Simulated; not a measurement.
# Si on a two-dimensional sheet of InSb of the honeycomb type: a line through an energy map, part 3 of 4

One line of a two-coordinate grid on Si on a two-dimensional sheet of InSb of the honeycomb type (2 atoms of substrate and one adsorbate in a 1 × 1 cell): position of Si3 along the first surface vector, from above In1 is varied, at position of Si3 along the second surface vector, from above In1 = 0.222.

DFT PBE+D3(BJ), scalar-relativistic, plane waves, PAW.

## Step 6: The run at (6/9, 2/9) of the map's two axes

Input file input.yaml:

```yaml
crystal:
  lattice:
    - [4.6453220799, 0.0, 0.0]
    - [-2.32266104, 4.0229669299, 0.0]
    - [0.0, 0.0, 17.87455784]
  atoms:
    - { symbol: In, position: [0.3333333333, 0.6666666667, 0.2671147383] }
    - { symbol: Sb, position: [0.6666666667, 0.3333333333, 0.2237817593] }
    - { symbol: Si, position: [1.0, 0.8888888889, 0.4069783379], spin: 2.0 }
basis:
  ecutwfc: 420
kpoints:
  mp_grid: { grid: [6, 6, 1] }
hamiltonian:
  xc: pbe
  pseudopotentials: { kind: paw, paw: { folder: soft_1 } }
  dispersion: d3bj
scf:
  occupations: { method: gaussian, width: 0.05 }
output:
  forces: true
  eigenvalues: true
  populations: true
magnetization:
  spin_polarized: true
efield:
  axis: 3
  dipole_correction: true
  ramp_width: 0.04
```

Started as:

```bash
$ dft run input.yaml --threads 1 --pin off --max-ram 3072MiB --backend cpu --events-out ev --progress --plain --runs-dir out
```

The program printed:

```text
Warning: RAYON_NUM_THREADS=1 ignored (pool sized by the plan → 1); use --threads N
Engine: dft, aarch64-unknown-linux-gnu
Pseudopotentials: kind: paw
Pseudopotential: In, paw, valence charge 13, recommended cutoff 420 eV (normal), <dir>
Pseudopotential: Sb, paw, valence charge 15, recommended cutoff 420 eV (normal), <dir>
Pseudopotential: Si, paw, valence charge 4, recommended cutoff 420 eV (normal), <dir>
Functional definition: PBE
  parameter kappa = 0.804
  parameter beta = 0.06672455060314922
  exchange = pbe_x(kappa = kappa, mu = beta*pi^2/3)
  correlation = pbe_c(beta = beta)
Crystal: 3 atoms, lattice volume = 334.039 Å³
Basis set: ecut = 420 eV, 6533 PW (Γ), exchange–correlation on 64×64×240 points (8 copies of the dense FFT grid, shifted against one another)
Bands: 21, of which v1, the nominal top of the filled ones, is band 16 counted from 1 (15 counted from 0)
Symmetry: 1 space group operations
k-points: 20 of 36 (time reversal used)
Non-local potential: In, projectors of the file, l = 0: 2, l = 1: 2, l = 2: 2, l = 3: 1
Non-local potential: Sb, projectors of the file, l = 0: 2, l = 1: 2, l = 2: 2, l = 3: 1
Non-local potential: Si, projectors of the file, l = 0: 2, l = 1: 2, l = 2: 1
PAW form: soft (Blöchl's): semilocal exchange-correlation on the pseudo side does not see the compensation charge
PAW one-centre angular grid: In, 590 points (default); XC on 64 Gauss nodes
PAW one-centre angular grid: Sb, 590 points (default); XC on 64 Gauss nodes
PAW one-centre angular grid: Si, 110 points (default); XC on 64 Gauss nodes
Initial density: superposition of atomic densities (neutral atoms: chi_scale 0, normalization atom)
Starting moments: Σ|m| = 2 μB on 1 of 3 sites
Initial wavefunctions: pseudopotential atomic-orbital guess
Functional: x = pbe(κ = 0.804, μ = 0.2195149727645171), c = pbe(β = 0.06672455060314922)
iter 1 solved again at ethr=3.07e-3 eV; its pass at ethr=3.10e-3 eV (dr2=9.82e-1 eV) is discarded
SCF iter   1: F=—  HF=-12714.964900 eV  |F-HF|=—  |Δ(HF+E_count)|=         —  Δρ=8.25e-3 (↑8.25e-3 ↓6.14e-3)  dr2=1.00e0  dr2_m=8.46e-2  M=1.307 μB ∫|m|=1.378 μB  β_m=0.30  ethr=3.07e-3  p=-0.000 e·Å  D=-4.40e-7 V/Å  ΔV_dip=0.00 eV  dr2_dipole=1.53e-1  V_vac-E_F(+/−)=4.82/4.82 eV  ⟨swp⟩=1.0  Hψ=6357  notcnv=0
efield: sawtooth ramp at fractional position 0.7954 (placed from the atoms, in the widest stretch of the axis that holds none; the zero of the levels goes with the place), width 0.0400; the density the first Hamiltonian is built on has a dipole p = -0.000 e·Å; the dipole correction subtracts the counter field D = -4.40e-7 V/Å, which shifts the + side's vacuum level by +0.00 eV against the − side's; the planar-averaged density in the ramp window peaks in size at 6.1e-7 e/Å³
preconditioner: auto → LDOS  [metal: Δε(μ)=0.034 eV  Ē_g=11.029 eV  σ=0.050 eV  W_gap=0.37  n_scr=40 (ndim 8)  ℏωp=9.5 eV  f_vac=0.592  D(μ)=3.46/eV (n_scr^D=6)]
spin=Collinear: LDOS preconditioning applied to the charge; magnetization (m = ρ↑ − ρ↓) channel mixes plain (no charge-response kernel on spin).
SCF iter   2: F=—  HF=-12714.953442 eV  |F-HF|=—  |Δ(HF+E_count)|=   1.15e-2  Δρ=6.30e-3 (↑6.30e-3 ↓4.48e-3)  dr2=6.24e-1  dr2_m=4.98e-2  M=1.225 μB ∫|m|=1.317 μB  β_m=0.30  ethr=3.07e-3  p=-0.001 e·Å  D=-6.84e-4 V/Å  ΔV_dip=0.01 eV  dr2_dipole=1.08e-1  V_vac-E_F(+/−)=4.70/4.69 eV  ⟨swp⟩=1.0  Hψ=840  notcnv=0  κ⁻¹=1.0e0(r=1)
SCF iter   3: F=—  HF=-12714.932586 eV  |F-HF|=—  |Δ(HF+E_count)|=   2.09e-2  Δρ=3.43e-3 (↑3.43e-3 ↓3.08e-3)  dr2=5.29e-2  dr2_m=2.40e-2  M=1.180 μB ∫|m|=1.328 μB  β_m=0.30  ethr=1.95e-3  p=-0.003 e·Å  D=-1.53e-3 V/Å  ΔV_dip=0.03 eV  dr2_dipole=2.19e-3  V_vac-E_F(+/−)=4.40/4.37 eV  ⟨swp⟩=4.3  Hψ=1640  notcnv=0  defer=14  κ⁻¹=9.0e-3(r=2)
SCF iter   4: F=—  HF=-12714.948592 eV  |F-HF|=—  |Δ(HF+E_count)|=   1.60e-2  Δρ=2.84e-3 (↑2.84e-3 ↓2.12e-3)  dr2=4.71e-2  dr2_m=1.71e-2  M=1.096 μB ∫|m|=1.254 μB  β_m=0.30  ethr=1.65e-4  p=-0.002 e·Å  D=-9.69e-4 V/Å  ΔV_dip=0.02 eV  dr2_dipole=1.02e-2  V_vac-E_F(+/−)=4.38/4.36 eV  ⟨swp⟩=2.9  Hψ=1713  notcnv=0  defer=26  κ⁻¹=3.5e-3(r=3)
SCF iter   5: F=—  HF=-12714.963360 eV  |F-HF|=—  |Δ(HF+E_count)|=   1.48e-2  Δρ=2.35e-3 (↑2.35e-3 ↓1.84e-3)  dr2=1.91e-2  dr2_m=1.25e-2  M=1.011 μB ∫|m|=1.197 μB  β_m=0.30  ethr=1.47e-4  p=-0.001 e·Å  D=-6.79e-4 V/Å  ΔV_dip=0.01 eV  dr2_dipole=3.68e-3  V_vac-E_F(+/−)=4.32/4.31 eV  ⟨swp⟩=1.7  Hψ=858  notcnv=0  defer=26  κ⁻¹=3.2e-4(r=4)
SCF iter   6: F=—  HF=-12714.975923 eV  |F-HF|=—  |Δ(HF+E_count)|=   1.26e-2  Δρ=2.08e-3 (↑2.08e-3 ↓1.59e-3)  dr2=1.34e-2  dr2_m=9.84e-3  M=0.929 μB ∫|m|=1.136 μB  β_m=0.30  ethr=5.97e-5  p=-0.001 e·Å  D=-5.09e-4 V/Å  ΔV_dip=0.01 eV  dr2_dipole=2.74e-3  V_vac-E_F(+/−)=4.30/4.29 eV  ⟨swp⟩=1.1  Hψ=816  notcnv=0  defer=26  κ⁻¹=2.4e-4(r=5)
SCF iter   7: F=—  HF=-12714.986808 eV  |F-HF|=—  |Δ(HF+E_count)|=   1.09e-2  Δρ=1.75e-3 (↑1.75e-3 ↓1.34e-3)  dr2=7.06e-3  dr2_m=7.12e-3  M=0.879 μB ∫|m|=1.095 μB  β_m=0.30  ethr=4.18e-5  p=-0.001 e·Å  D=-5.26e-4 V/Å  ΔV_dip=0.01 eV  dr2_dipole=1.51e-3  V_vac-E_F(+/−)=4.28/4.27 eV  ⟨swp⟩=1.3  Hψ=878  notcnv=0  defer=26  κ⁻¹=4.3e-5(r=6)
SCF iter   8: F=—  HF=-12714.994958 eV  |F-HF|=—  |Δ(HF+E_count)|=   8.15e-3  Δρ=1.33e-3 (↑1.33e-3 ↓1.14e-3)  dr2=1.38e-3  dr2_m=4.64e-3  M=0.856 μB ∫|m|=1.070 μB  β_m=0.30  ethr=2.20e-5  p=-0.002 e·Å  D=-9.71e-4 V/Å  ΔV_dip=0.02 eV  dr2_dipole=2.95e-4  V_vac-E_F(+/−)=4.27/4.25 eV  ⟨swp⟩=2.0  Hψ=955  notcnv=0  defer=26  κ⁻¹=7.4e-6(r=7)
SCF iter   9: F=—  HF=-12715.000832 eV  |F-HF|=—  |Δ(HF+E_count)|=   5.87e-3  Δρ=1.05e-3 (↑1.05e-3 ↓9.55e-4)  dr2=5.07e-4  dr2_m=3.05e-3  M=0.839 μB ∫|m|=1.048 μB  β_m=1.20  ethr=4.32e-6  p=-0.002 e·Å  D=-1.21e-3 V/Å  ΔV_dip=0.02 eV  dr2_dipole=9.85e-5  V_vac-E_F(+/−)=4.28/4.26 eV  ⟨swp⟩=2.0  Hψ=1024  notcnv=0  defer=26
Mixer restart at iter 9: flushing history
spin-set hold released at iteration 9 (site moments contracting): the magnetisation degrees of freedom join the quasi-Newton model from the next iteration; the mixer history was flushed
SCF iter  10: F=—  HF=-12715.012786 eV  |F-HF|=—  |Δ(HF+E_count)|=   1.20e-2  Δρ=4.18e-4 (↑4.18e-4 ↓2.82e-4)  dr2=4.88e-4  dr2_m=3.42e-4  M=0.783 μB ∫|m|=0.968 μB  β_m=0.37  ethr=1.58e-6  p=-0.002 e·Å  D=-1.12e-3 V/Å  ΔV_dip=0.02 eV  dr2_dipole=6.38e-6  V_vac-E_F(+/−)=4.30/4.28 eV  ⟨swp⟩=3.0  Hψ=1368  notcnv=0  defer=26
density mixer auto → msr1: a metal under ldos (density of states about μ 0.95 of a free-electron gas's, 40 screened modes)
SCF iter  11: F=—  HF=-12715.014045 eV  |F-HF|=—  |Δ(HF+E_count)|=   1.26e-3  Δρ=2.38e-4 (↑2.38e-4 ↓1.75e-4)  dr2=2.53e-4  dr2_m=1.09e-4  M=0.755 μB ∫|m|=0.930 μB  β_m=0.69  ethr=1.53e-6  p=-0.003 e·Å  D=-1.51e-3 V/Å  ΔV_dip=0.03 eV  dr2_dipole=7.22e-10  V_vac-E_F(+/−)=4.31/4.29 eV  ⟨swp⟩=2.3  Hψ=1130  notcnv=0  defer=26
SCF iter  12: F=—  HF=-12715.014676 eV  |F-HF|=—  |Δ(HF+E_count)|=   6.31e-4  Δρ=8.67e-5 (↑8.67e-5 ↓6.16e-5)  dr2=5.38e-5  dr2_m=1.35e-5  M=0.722 μB ∫|m|=0.879 μB  β_m=0.78  ethr=7.92e-7  p=-0.005 e·Å  D=-2.71e-3 V/Å  ΔV_dip=0.05 eV  dr2_dipole=1.70e-6  V_vac-E_F(+/−)=4.34/4.29 eV  ⟨swp⟩=3.0  Hψ=1142  notcnv=0  defer=26
SCF iter  13: F=—  HF=-12715.014819 eV  |F-HF|=—  |Δ(HF+E_count)|=   1.43e-4  Δρ=5.39e-5 (↑5.39e-5 ↓3.69e-5)  dr2=1.30e-5  dr2_m=5.24e-6  M=0.710 μB ∫|m|=0.861 μB  β_m=0.89  ethr=1.68e-7  p=-0.005 e·Å  D=-2.98e-3 V/Å  ΔV_dip=0.05 eV  dr2_dipole=1.17e-9  V_vac-E_F(+/−)=4.35/4.30 eV  ⟨swp⟩=3.0  Hψ=1781  notcnv=0  defer=26
SCF iter  14: F=—  HF=-12715.014870 eV  |F-HF|=—  |Δ(HF+E_count)|=   5.10e-5  Δρ=4.17e-5 (↑4.17e-5 ↓2.29e-5)  dr2=8.39e-6  dr2_m=2.70e-6  M=0.700 μB ∫|m|=0.846 μB  β_m=0.91  ethr=4.05e-8  p=-0.006 e·Å  D=-3.28e-3 V/Å  ΔV_dip=0.06 eV  dr2_dipole=1.09e-6  V_vac-E_F(+/−)=4.36/4.30 eV  ⟨swp⟩=3.0  Hψ=1534  notcnv=0  defer=26
SCF iter  15: F=—  HF=-12715.014890 eV  |F-HF|=—  |Δ(HF+E_count)|=   2.06e-5  Δρ=2.91e-5 (↑2.91e-5 ↓1.49e-5)  dr2=2.87e-6  dr2_m=1.35e-6  M=0.691 μB ∫|m|=0.834 μB  β_m=0.95  ethr=2.62e-8  p=-0.006 e·Å  D=-3.36e-3 V/Å  ΔV_dip=0.06 eV  dr2_dipole=3.24e-7  V_vac-E_F(+/−)=4.36/4.30 eV  ⟨swp⟩=3.6  Hψ=1716  notcnv=0  defer=26
SCF iter  16: F=—  HF=-12715.014901 eV  |F-HF|=—  |Δ(HF+E_count)|=   1.05e-5  Δρ=1.19e-5 (↑1.19e-5 ↓1.05e-5)  dr2=1.38e-6  dr2_m=1.75e-7  M=0.683 μB ∫|m|=0.823 μB  β_m=0.87  ethr=8.97e-9  p=-0.006 e·Å  D=-3.36e-3 V/Å  ΔV_dip=0.06 eV  dr2_dipole=1.85e-7  V_vac-E_F(+/−)=4.36/4.30 eV  ⟨swp⟩=3.1  Hψ=1504  notcnv=0  defer=26
SCF iter  17: F=—  HF=-12715.014902 eV  |F-HF|=—  |Δ(HF+E_count)|=   7.41e-7  Δρ=6.35e-6 (↑6.35e-6 ↓5.17e-6)  dr2=1.87e-7  dr2_m=7.69e-8  M=0.682 μB ∫|m|=0.822 μB  β_m=0.85  ethr=4.32e-9  p=-0.006 e·Å  D=-3.30e-3 V/Å  ΔV_dip=0.06 eV  dr2_dipole=1.30e-8  V_vac-E_F(+/−)=4.36/4.30 eV  ⟨swp⟩=3.5  Hψ=1873  notcnv=0  defer=26
SCF iter  18: F=—  HF=-12715.014902 eV  |F-HF|=—  |Δ(HF+E_count)|=   4.17e-7  Δρ=2.27e-6 (↑2.27e-6 ↓1.99e-6)  dr2=1.48e-8  dr2_m=1.18e-8  M=0.684 μB ∫|m|=0.824 μB  β_m=0.92  ethr=3.13e-10  p=-0.006 e·Å  D=-3.29e-3 V/Å  ΔV_dip=0.06 eV  dr2_dipole=1.82e-10  V_vac-E_F(+/−)=4.36/4.30 eV  ⟨swp⟩=10.5  Hψ=4280  notcnv=0
SCF iter  19: F=—  HF=-12715.014902 eV  |F-HF|=—  |Δ(HF+E_count)|=   1.01e-7  Δρ=1.18e-6 (↑1.18e-6 ↓1.11e-6)  dr2=5.96e-9  dr2_m=3.21e-9  M=0.684 μB ∫|m|=0.824 μB  β_m=0.91  ethr=4.63e-11  p=-0.006 e·Å  D=-3.29e-3 V/Å  ΔV_dip=0.06 eV  dr2_dipole=5.04e-10  V_vac-E_F(+/−)=4.36/4.30 eV  ⟨swp⟩=5.9  Hψ=3163  notcnv=0
SCF iter  20: F=—  HF=-12715.014902 eV  |F-HF|=—  |Δ(HF+E_count)|=   2.46e-8  Δρ=7.46e-7 (↑7.46e-7 ↓6.90e-7)  dr2=9.96e-10  dr2_m=1.40e-9  M=0.684 μB ∫|m|=0.824 μB  β_m=0.95  ethr=1.86e-11  p=-0.006 e·Å  D=-3.29e-3 V/Å  ΔV_dip=0.06 eV  dr2_dipole=7.62e-13  V_vac-E_F(+/−)=4.36/4.30 eV  ⟨swp⟩=4.8  Hψ=3065  notcnv=0
SCF iter  21: F=—  HF=-12715.014902 eV  |F-HF|=—  |Δ(HF+E_count)|=   1.08e-8  Δρ=4.56e-7 (↑4.56e-7 ↓3.51e-7)  dr2=4.68e-10  dr2_m=4.28e-10  M=0.684 μB ∫|m|=0.824 μB  β_m=0.98  ethr=3.11e-12  p=-0.006 e·Å  D=-3.29e-3 V/Å  ΔV_dip=0.06 eV  dr2_dipole=2.92e-12  V_vac-E_F(+/−)=4.36/4.30 eV  ⟨swp⟩=4.6  Hψ=2792  notcnv=0
SCF iter  22: F=-12715.014902 eV  HF=-12715.014902 eV  |F-HF|=3.84e-10  |Δ(HF+E_count)|=   4.27e-9  Δρ=2.44e-7 (↑1.99e-7 ↓2.44e-7)  dr2=2.27e-10  dr2_m=1.22e-10  M=0.684 μB ∫|m|=0.824 μB  ethr=1.46e-12  p=-0.006 e·Å  D=-3.29e-3 V/Å  ΔV_dip=0.06 eV  dr2_dipole=4.73e-12  V_vac-E_F(+/−)=4.36/4.30 eV  ⟨swp⟩=4.0  Hψ=2302  notcnv=0
SCF 1 converged in 22 iterations: F = -12715.014902 eV  dr2 = 2.27e-10
SCF converged after 22 iterations
Magnetization: 0.6838 μB (16.3419 up, 15.6581 down)
Absolute magnetization: 0.8249 μB (∫|ρ↑−ρ↓|, with the PAW one-centre terms)
Spin contamination: 0.0500 ħ² per cell (⟨S²⟩ above its minimum at these occupations)
Per-site moments (μB) at R_I (Å): [(-0.0003558502736224283, 1.1515287219861563), (-0.01722851471389341, 1.1515287219861563), (0.45475270867015394, 1.3873586679156815)]
Free energy (F): -12715.014902 eV
Harris-Foulkes:  -12715.014902 eV  (|F-HF|=3.84e-10)
Internal energy: -12715.011306 eV  (E = F + TS)
E sigma→0 (E₀):  -12715.013104 eV
Entropy (-TS):   -0.003596 eV (-1.199 meV/atom)
Fermi energy:    -1.203533 eV
Dipole field:    D = -0.003290 V/Å  (p = -0.006074 e·Å, saw-weighted, corrected)
Work function:   Φ+ = 4.3573 eV   Φ− = 4.2985 eV
Levels:          The Fermi level and band energies are counted from a zero that moves with the ramp; work functions are not
--- Per-component energies (eV) ---
  E_band       = -521.978953
  E_kinetic    = 412.128861
  E_local      = -12384.259315  (includes V_loc(G=0)·N_el)
  E_nonlocal   = 739.525157
  E_hartree    = 5783.008669
  E_xc         = -292.171529
  E_vxc        = -219.467289  (∫ρ·V_xc dr)
  E_paw        = -9263.793709  (= ΣΔE_a)
  E_vpaw       = -635.827312  (= ΣTr[D̂ρ^β])
  E_aug_tail   = 0.000327  (compensation charges beyond the density's cutoff)
  E_efield     = 0.000010  (sawtooth field / dipole correction)
  E_vefield    = -0.096141  (∫n·V_field dr)
  E_ewald      = 2291.132377
  E_disp       = -0.582154  (pairwise vdW)
  E_smearing   = -0.003596  (= −TS)
  E_closure    = -0.000000  (closes the sum)
  Σ components = -12715.014902   (vs F -12715.014902, Δ=0.00e0)
--- Forces (eV/Å), atoms counted from 1 ---
  atom   1  In    -0.07559681     0.14279118     1.14287859
  atom   2  Sb    -0.00349936     0.11938528    -0.07090233
  atom   3  Si     0.07911207    -0.26218546    -1.07197632
  max |Σ_I F_I| component: 1.59e-5 eV/Å
--- Band table (eV; the first three rows and the last of 40) ---
  k-point 0 ↑: bands = ["-30.0008", "-29.9938", "-29.9807", "-29.9751", "-29.9642", "-15.8547", "-15.8488", "-15.8458", "-15.7793", "-15.7699", "-11.2654", "-8.3728", "-4.0980", "-1.9285", "-1.9093", "-1.1122", "-1.0501", "-0.3883", "-0.3677", "1.9237", "2.2739"]
  k-point 1 ↑: bands = ["-30.0007", "-29.9937", "-29.9806", "-29.9754", "-29.9640", "-15.8754", "-15.8407", "-15.8281", "-15.7796", "-15.7715", "-11.0625", "-8.2907", "-4.5333", "-3.0553", "-2.3391", "-1.3150", "-0.6872", "-0.4236", "0.1597", "1.9166", "2.5536"]
  k-point 2 ↑: bands = ["-30.0005", "-29.9936", "-29.9804", "-29.9759", "-29.9635", "-15.8970", "-15.8286", "-15.8104", "-15.7809", "-15.7723", "-10.5339", "-8.1576", "-5.9259", "-3.1464", "-2.9161", "-1.7770", "-0.9606", "-0.6274", "-0.0017", "1.7993", "3.3242"]
  k-point 19 ↓: bands = ["-30.0062", "-30.0021", "-29.9847", "-29.9755", "-29.9644", "-15.8970", "-15.8299", "-15.8092", "-15.7840", "-15.7644", "-10.1923", "-7.4039", "-6.7791", "-3.1224", "-3.0221", "-1.7118", "-0.6004", "-0.2183", "0.2043", "1.4857", "3.9136"]
--- Löwdin populations: 3 sites ---
  site symbol       q [e]    m [muB]
     0     In     13.0720    -0.0061
     1     Sb     14.8974    -0.0524
     2     Si      3.9545     0.7382
  spilling = 0.002376 (of n_electrons = 32.000000)
```

Run time: 59 s. Hardware: 1 thread of Arm Neoverse V1, shared host; peak memory 0.58 GiB.

From the log: work function 4.36 eV (top face), 4.30 eV (bottom face); dipole along +c -0.006 e·Å per cell.

[end of part 3 of 4]
